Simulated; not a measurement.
# CoO: a scan of the volume, part 4 of 4

Aim, for CoO: follow energy and moments against volume.

DFT PBE+U, scalar-relativistic, plane waves, PAW.

## Step 8: V/V0 = 1.18, start: antiferromagnetic, doubled cell, propagation vector (0, 0, 1/2)

File input.yaml:

```yaml
crystal:
  lattice:
    - [2.8122022859, 0.0, 0.0]
    - [0.0, 2.8122022859, 0.0]
    - [0.0, 0.0, 5.6244045717]
  atoms:
    - { symbol: Co, position: [0.0, 1.0, 1.0], spin: 3.0 }
    - { symbol: O, position: [0.5, 0.5, 0.25] }
    - { symbol: Co, position: [0.0, 1.0, 0.5], spin: -3.0 }
    - { symbol: O, position: [0.5, 0.5, 0.75] }
basis:
  ecutwfc: 420
kpoints:
  mp_grid: { grid: [10, 10, 5] }
hamiltonian:
  xc: pbe
  hubbard: { sites: [{ species: Co, l: d, u_eff: 3.32 }] }
scf:
  occupations: { method: gaussian, width: 0.02 }
output:
  forces: true
  stress: true
  eigenvalues: true
  populations: true
magnetization:
  spin_polarized: true
```

Command:

```bash
$ dft run input.yaml --threads 1 --pin off --max-ram 2560MiB --backend cpu --events-out ev --progress --plain --runs-dir out
```

The log of the run:

```text
Warning: RAYON_NUM_THREADS=1 ignored (pool sized by the plan → 1); use --threads N
Co: projections on atomic orbitals take those of the free atom [Ne] 3s2 3p6 3d7 4s2, of charge +0.00 (hamiltonian.pseudopotentials.projection_atoms); the dataset's partial waves leave at most 1.4e-6 of an orbital's norm unspanned inside its sphere
O: projections on atomic orbitals take those of the free atom [He] 2s2 2p4, of charge +0.00 (hamiltonian.pseudopotentials.projection_atoms); the dataset's partial waves leave at most 1.9e-8 of an orbital's norm unspanned inside its sphere
Engine: dft, x86_64-unknown-linux-gnu
Pseudopotentials: kind: paw
Pseudopotential: Co, paw, valence charge 17, recommended cutoff 420 eV (normal), Co.paw
Pseudopotential: O, paw, valence charge 6, recommended cutoff 420 eV (normal), O.paw
Functional definition: PBE
  parameter kappa = 0.804
  parameter beta = 0.06672455060314922
  exchange = pbe_x(kappa = kappa, mu = beta*pi^2/3)
  correlation = pbe_c(beta = beta)
Crystal: 4 atoms, lattice volume = 44.481 Å³
Basis set: ecut = 420 eV, 879 PW (Γ), exchange–correlation on 40×40×80 points (8 copies of the dense FFT grid, shifted against one another)
Bands: 32, of which v1, the nominal top of the filled ones, is band 23 counted from 1 (22 counted from 0)
Symmetry: 16 space group operations
Space group: P4/mmm (ITA 123), of the structure as read, at distance tolerance 3.5e-5 Å
Magnetic group: BNS 123.348 (UNI 1008), of the structure as read, at distance tolerance 3.5e-5 Å
k-points: 63 of 500
Non-local potential: Co, projectors of the file, l = 0: 3, l = 1: 2, l = 2: 3, l = 3: 1
Non-local potential: O, projectors of the file, l = 0: 2, l = 1: 2, l = 2: 1
PAW form: soft (Blöchl's): semilocal exchange-correlation on the pseudo side does not see the compensation charge
PAW one-centre angular grid: Co, 590 points (default); XC on 64 Gauss nodes
PAW one-centre angular grid: O, 110 points (default); XC on 64 Gauss nodes
Initial density: superposition of atomic densities (chi_scale 0.1, normalization cell, long waves kept (reshape's long-wave potential 0.00 eV rms))
Starting moments: Σ|m| = 6 μB on 2 of 4 sites
Starting magnetic order: antiferromagnet; a translation exchanges its spin sublattices: spin-degenerate at every k-point
Initial wavefunctions: pseudopotential atomic-orbital guess
Functional: x = pbe(κ = 0.804, μ = 0.2195149727645171), c = pbe(β = 0.06672455060314922)
SCF iter   1: F=—  HF=-11388.342746 eV  |F-HF|=—  |Δ(HF+E_count)|=         —  Δρ=3.98e-1 (↑3.98e-1 ↓3.98e-1)  dr2=1.73e2  dr2_m=2.13e1  M=0.000 μB ∫|m|=1.090 μB  β_m=0.30  ethr=3.10e-3  ⟨swp⟩=4.9  Hψ=7166  notcnv=0
preconditioner: auto → none  [insulator: Δε(μ)=0.035 eV  Ē_g=11.792 eV  σ=0.020 eV  W_gap=0.75  n_scr=16 (ndim 8)  ℏωp=30.5 eV  f_vac=0.000  D(μ)=4.17/eV (n_scr^D=54)  ε∞_Penn≈7.7]
SCF iter   2: F=—  HF=-11422.630015 eV  |F-HF|=—  |Δ(HF+E_count)|=    3.43e1  Δρ=4.49e-1 (↑4.49e-1 ↓4.49e-1)  dr2=2.52e2  dr2_m=4.88e0  M=0.000 μB ∫|m|=7.575 μB  β_m=1.00  ethr=3.10e-3  ⟨swp⟩=4.2  Hψ=6022  notcnv=0  defer=153
SCF iter   3: F=—  HF=-11381.133010 eV  |F-HF|=—  |Δ(HF+E_count)|=    4.15e1  Δρ=1.34e-1 (↑1.34e-1 ↓1.34e-1)  dr2=2.71e1  dr2_m=1.83e-1  M=0.000 μB ∫|m|=6.454 μB  β_m=0.30  ethr=3.10e-3  ⟨swp⟩=4.0  Hψ=5342  notcnv=0  defer=221
SCF iter   4: F=—  HF=-11380.463048 eV  |F-HF|=—  |Δ(HF+E_count)|=   6.70e-1  Δρ=9.41e-2 (↑9.41e-2 ↓9.41e-2)  dr2=1.21e1  dr2_m=3.21e-1  M=0.000 μB ∫|m|=6.003 μB  β_m=0.30  ethr=3.10e-3  ⟨swp⟩=2.6  Hψ=3532  notcnv=0  defer=213
SCF iter   5: F=—  HF=-11379.949090 eV  |F-HF|=—  |Δ(HF+E_count)|=   5.14e-1  Δρ=5.14e-2 (↑5.14e-2 ↓5.14e-2)  dr2=2.28e0  dr2_m=3.50e-1  M=0.000 μB ∫|m|=5.711 μB  β_m=0.30  ethr=3.10e-3  ⟨swp⟩=3.0  Hψ=3594  notcnv=0  defer=188
SCF iter   6: F=—  HF=-11380.246667 eV  |F-HF|=—  |Δ(HF+E_count)|=   2.98e-1  Δρ=2.83e-2 (↑2.83e-2 ↓2.83e-2)  dr2=2.21e-1  dr2_m=2.47e-1  M=0.000 μB ∫|m|=5.563 μB  β_m=0.30  ethr=3.10e-3  ⟨swp⟩=2.2  Hψ=3152  notcnv=0  defer=172
SCF iter   7: F=—  HF=-11380.556506 eV  |F-HF|=—  |Δ(HF+E_count)|=   3.10e-1  Δρ=1.88e-2 (↑1.88e-2 ↓1.88e-2)  dr2=2.67e-2  dr2_m=1.36e-1  M=0.000 μB ∫|m|=5.518 μB  β_m=0.30  ethr=4.81e-4  ⟨swp⟩=2.0  Hψ=2923  notcnv=0  defer=172
SCF iter   8: F=—  HF=-11380.713850 eV  |F-HF|=—  |Δ(HF+E_count)|=   1.57e-1  Δρ=1.32e-2 (↑1.32e-2 ↓1.32e-2)  dr2=3.11e-3  dr2_m=7.00e-2  M=0.000 μB ∫|m|=5.509 μB  β_m=0.30  ethr=5.81e-5  ⟨swp⟩=2.6  Hψ=3379  notcnv=0  defer=172
SCF iter   9: F=—  HF=-11380.794207 eV  |F-HF|=—  |Δ(HF+E_count)|=   8.04e-2  Δρ=9.36e-3 (↑9.36e-3 ↓9.36e-3)  dr2=6.07e-4  dr2_m=3.55e-2  M=0.000 μB ∫|m|=5.504 μB  β_m=0.30  ethr=6.75e-6  ⟨swp⟩=2.1  Hψ=3997  notcnv=0  defer=172
Mixer restart at iter 9: flushing history
spin-set hold released at iteration 9 (site moments contracting): the magnetisation degrees of freedom join the quasi-Newton model from the next iteration; the mixer history was flushed
SCF iter  10: F=—  HF=-11380.834677 eV  |F-HF|=—  |Δ(HF+E_count)|=   4.05e-2  Δρ=6.37e-3 (↑6.37e-3 ↓6.37e-3)  dr2=2.15e-4  dr2_m=1.65e-2  M=0.000 μB ∫|m|=5.507 μB  β_m=0.65  ethr=1.32e-6  ⟨swp⟩=2.1  Hψ=3859  notcnv=0  defer=172
SCF iter  11: F=—  HF=-11380.877862 eV  |F-HF|=—  |Δ(HF+E_count)|=   4.32e-2  Δρ=1.70e-3 (↑1.70e-3 ↓1.70e-3)  dr2=4.47e-3  dr2_m=7.43e-5  M=0.000 μB ∫|m|=5.503 μB  β_m=0.50  ethr=4.67e-7  ⟨swp⟩=3.0  Hψ=4467  notcnv=0  defer=172
SCF iter  12: F=—  HF=-11380.877236 eV  |F-HF|=—  |Δ(HF+E_count)|=   6.26e-4  Δρ=1.02e-3 (↑1.02e-3 ↓1.02e-3)  dr2=1.02e-3  dr2_m=1.62e-4  M=0.000 μB ∫|m|=5.517 μB  β_m=0.43  ethr=4.67e-7  ⟨swp⟩=2.2  Hψ=3733  notcnv=0  defer=172
SCF iter  13: F=—  HF=-11380.877139 eV  |F-HF|=—  |Δ(HF+E_count)|=   9.72e-5  Δρ=4.13e-4 (↑4.13e-4 ↓4.13e-4)  dr2=7.74e-5  dr2_m=5.33e-5  M=0.000 μB ∫|m|=5.514 μB  β_m=0.58  ethr=4.67e-7  ⟨swp⟩=2.0  Hψ=2715  notcnv=0  defer=172
SCF iter  14: F=—  HF=-11380.877167 eV  |F-HF|=—  |Δ(HF+E_count)|=   2.78e-5  Δρ=1.02e-4 (↑1.02e-4 ↓1.02e-4)  dr2=4.70e-6  dr2_m=3.09e-6  M=0.000 μB ∫|m|=5.514 μB  β_m=0.79  ethr=1.68e-7  ⟨swp⟩=2.1  Hψ=2547  notcnv=0  defer=172
SCF iter  15: F=-11380.877168 eV  HF=-11380.877168 eV  |F-HF|=8.29e-9  |Δ(HF+E_count)|=   1.63e-6  Δρ=7.37e-6 (↑7.37e-6 ↓7.37e-6)  dr2=1.30e-8  dr2_m=1.73e-8  M=0.000 μB ∫|m|=5.514 μB  ethr=2.17e-10  ⟨swp⟩=8.8  Hψ=10121  notcnv=0
SCF 1 converged in 15 iterations: F = -11380.877168 eV  dr2 = 1.30e-8
Symmetry: 4 space group operations
k-points: 156 of 500
Initial density: read from a saved state, or passed on in memory by an earlier SCF of this step, an earlier step, the calling program or the single point that the run made first
Starting moments: Σ|m| = 6 μB on 2 of 4 sites; this step starts from the density that it was given
Initial wavefunctions: those read from a saved state, or passed on in memory by an earlier step or the calling program
the translation (0, 0, 0.5) carries every atom to within crystal.symmetry.tolerance of an atom of its element with the starting moment reversed, but both spin channels are solved: the run starts from a saved state that isn't shown to keep it, or this solve from the single point that its walk made first
iter 1 solved again at ethr=2.85e-11 eV; its pass at ethr=2.17e-6 eV (dr2=1.31e-8 eV) is discarded
SCF iter   1: F=—  HF=-11380.877168 eV  |F-HF|=—  |Δ(HF+E_count)|=         —  Δρ=7.38e-6 (↑7.38e-6 ↓7.38e-6)  dr2=1.31e-8  dr2_m=1.73e-8  M=0.000 μB ∫|m|=5.514 μB  ethr=2.85e-11  ⟨swp⟩=1.0  Hψ=45478  notcnv=0
preconditioner: auto → none  [insulator: Δε(μ)=0.332 eV  Ē_g=11.634 eV  σ=0.020 eV  W_gap=1.00  n_scr=16 (ndim 8)  ℏωp=30.5 eV  f_vac=0.000  D(μ)=0.00/eV (n_scr^D=0)  ε∞_Penn≈7.9]
SCF iter   2: F=—  HF=-11380.870789 eV  |F-HF|=—  |Δ(HF+E_count)|=   6.38e-3  Δρ=1.45e-3 (↑1.45e-3 ↓1.45e-3)  dr2=2.40e-3  dr2_m=1.61e-4  M=0.000 μB ∫|m|=5.507 μB  ethr=2.17e-6  ⟨swp⟩=1.0  Hψ=39550  notcnv=0
SCF iter   3: F=—  HF=-11380.877165 eV  |F-HF|=—  |Δ(HF+E_count)|=   6.38e-3  Δρ=5.01e-5 (↑5.01e-5 ↓5.01e-5)  dr2=2.29e-6  dr2_m=5.68e-8  M=0.000 μB ∫|m|=5.514 μB  ethr=2.17e-6  ⟨swp⟩=1.0  Hψ=23144  notcnv=0
SCF iter   4: F=-11380.877168 eV  HF=-11380.877168 eV  |F-HF|=7.30e-9  |Δ(HF+E_count)|=   2.87e-6  Δρ=2.47e-6 (↑2.47e-6 ↓2.47e-6)  dr2=8.30e-9  dr2_m=1.91e-10  M=0.000 μB ∫|m|=5.514 μB  ethr=2.17e-10  ⟨swp⟩=1.0  Hψ=21218  notcnv=0
SCF 2 converged in 4 iterations: F = -11380.877168 eV  dr2 = 8.30e-9
SCF converged after 15 iterations
Magnetization: 0.0000 μB (23.0000 up, 23.0000 down)
Absolute magnetization: 5.5098 μB (∫|ρ↑−ρ↓|, with the PAW one-centre terms)
Spin contamination: 2.9216 ħ² per cell (⟨S²⟩ above its minimum at these occupations)
Per-site moments (μB) at R_I (Å): [(2.6228974599138337, 1.0046184308141997), (1.7598052506130677e-16, 1.0046184308141997), (-2.6228974599138337, 1.0046184308141997), (-1.6503076962189924e-16, 1.0046184308141997)]
Free energy (F): -11380.877168 eV
Harris-Foulkes:  -11380.877168 eV  (|F-HF|=8.29e-9)
Internal energy: -11380.877168 eV  (E = F + TS)
E sigma→0 (E₀):  -11380.877168 eV
Fermi energy:    10.648233 eV
--- Per-component energies (eV) ---
  E_band       = -749.059362
  E_kinetic    = 1219.954602
  E_local      = -7190.343099  (includes V_loc(G=0)·N_el)
  E_nonlocal   = 1025.707421
  E_hartree    = 2926.135940
  E_xc         = -453.260762
  E_vxc        = -581.953308  (∫ρ·V_xc dr)
  E_hubbard    = 1.147018  (on-site DFT+U / exact-exchange correction)
  E_vhub       = -21.951799  (the Hubbard potential's part of the band-sum identity)
  E_paw        = -3350.902504  (= ΣΔE_a)
  E_vpaw       = -1052.740674  (= ΣTr[D̂ρ^β])
  E_aug_tail   = 0.004923  (compensation charges beyond the density's cutoff)
  E_ewald      = -5559.320707
  E_smearing   = -0.000000  (= −TS)
  E_closure    = 0.000000  (closes the sum)
  Σ components = -11380.877168   (vs F -11380.877168, Δ=0.00e0)
--- Forces (eV/Å), atoms counted from 1 ---
  atom   1  Co    -0.00000000     0.00000000     0.00000000
  atom   2  O      0.00000000    -0.00000000    -0.00000000
  atom   3  Co    -0.00000000     0.00000000     0.00000000
  atom   4  O      0.00000000    -0.00000000     0.00000000
  max |Σ_I F_I| component: 2.13e-29 eV/Å
--- Stress (GPa, compression-positive) ---
      -22.149958       0.000000       0.000000
        0.000000     -22.149958       0.000000
        0.000000       0.000000     -21.387596
  P = ⅓ Tr σ = -21.8958 GPa (-218.958 kbar)
--- Band table (eV; the first three rows and the last of 126) ---
  k-point 0 ↑: bands = ["-86.3388", "-83.1484", "-49.6060", "-49.5741", "-49.5741", "-46.4751", "-46.4489", "-46.4489", "-6.9905", "-6.1435", "4.1971", "5.7168", "5.7168", "5.8353", "6.1672", "6.2563", "7.1957", "8.8731", "9.5474", "9.5504", "9.5504", "9.9869", "9.9869", "10.8132", "12.8647", "13.1635", "13.1635", "16.1244", "17.6926", "25.3189", "25.3206", "26.7002"]
  k-point 1 ↑: bands = ["-86.3387", "-83.1483", "-49.6061", "-49.5741", "-49.5741", "-46.4752", "-46.4489", "-46.4489", "-6.9191", "-6.2359", "4.4483", "5.7188", "5.7188", "5.8381", "6.1672", "6.2509", "7.1921", "8.5560", "8.9461", "9.4990", "9.4990", "10.0473", "10.0473", "11.6652", "12.8646", "13.1437", "13.1437", "15.2457", "18.8343", "24.3847", "25.4053", "26.6328"]
  k-point 2 ↑: bands = ["-86.3385", "-83.1481", "-49.6061", "-49.5741", "-49.5741", "-46.4754", "-46.4489", "-46.4489", "-6.7240", "-6.4640", "5.0718", "5.7223", "5.7223", "5.8426", "6.0384", "6.1672", "7.1861", "7.8227", "8.6809", "9.4334", "9.4334", "10.1286", "10.1286", "12.8560", "12.8645", "13.1117", "13.1117", "14.0655", "20.6822", "22.6245", "25.6584", "26.1241"]
  k-point 62 ↓: bands = ["-86.3322", "-83.1411", "-49.6094", "-49.6094", "-49.5991", "-46.4909", "-46.4909", "-46.4675", "-5.4867", "-5.2801", "4.6203", "4.6203", "4.9152", "6.7721", "6.7739", "6.7739", "7.5807", "8.2443", "8.3123", "8.4871", "8.4871", "9.1971", "10.0576", "12.8218", "12.8218", "13.1194", "15.8755", "16.5924", "18.6052", "18.6052", "19.6574", "19.6574"]
Occupation matrices written to <dir>
--- Löwdin populations: 4 sites ---
  site symbol       q [e]    m [muB]
     0     Co     15.8648     2.6570
     1      O      6.9896    -0.0000
     2     Co     15.8648    -2.6570
     3      O      6.9896    -0.0000
  spilling = 0.006332 (of n_electrons = 46.000000)
```

Wall time 21 s (1 thread of AMD EPYC 9R45 (Zen 5), shared host); peak memory 1.4 GiB.

Result: -2845.2193 eV/atom at zero smearing, pressure -21.90 GPa and a gap of 0.33 eV on the mesh. Site moments in spheres: Co +2.62, Co -2.62 μB; cell moment 0.00 μB.

## Step 9: What the volume changes

The cell is scaled evenly at fixed fractional positions; V0 is the volume of the base cell. Start: antiferromagnetic, doubled cell, propagation vector (0, 0, 1/2). The moments by site are integrated in spheres around the atoms, sized by the neighbour distance.

```csv
V/V0,energy above the lowest (meV/atom),pressure (GPa),cell moment (μB),site moments (μB)
0.80,263,59.1,0.00,"Co +2.42, Co -2.42"
0.86,104,32.7,0.00,"Co +2.47, Co -2.47"
0.92,23.2,14.0,0.00,"Co +2.51, Co -2.51"
0.96,1.77,4.6,0.00,"Co +2.53, Co -2.53"
1.00,0.00,-2.9,0.00,"Co +2.55, Co -2.55"
1.04,14.2,-8.9,0.00,"Co +2.57, Co -2.57"
1.10,58.3,-15.7,0.00,"Co +2.59, Co -2.59"
1.18,148,-21.9,0.00,"Co +2.62, Co -2.62"
```

## Step 10: What came out

The summary covers parts 1 to 4.

| quantity | value |
| --- | --- |
| lowest point, start “antiferromagnetic, doubled cell, propagation vector (0, 0, 1/2)” | V/V0 = 1.00 |

**Reading.** For the start “antiferromagnetic, doubled cell, propagation vector (0, 0, 1/2)” the lowest point lies at V/V0 = 1.00. The pressure passes through zero near V/V0 = 0.985, about 9.28 Å³/atom. The largest site moment goes from 2.42 μB at the smallest volume to 2.62 μB at the largest, growing as the bands narrow. Other magnetic orders or occupations could lie lower; they were not searched in full.
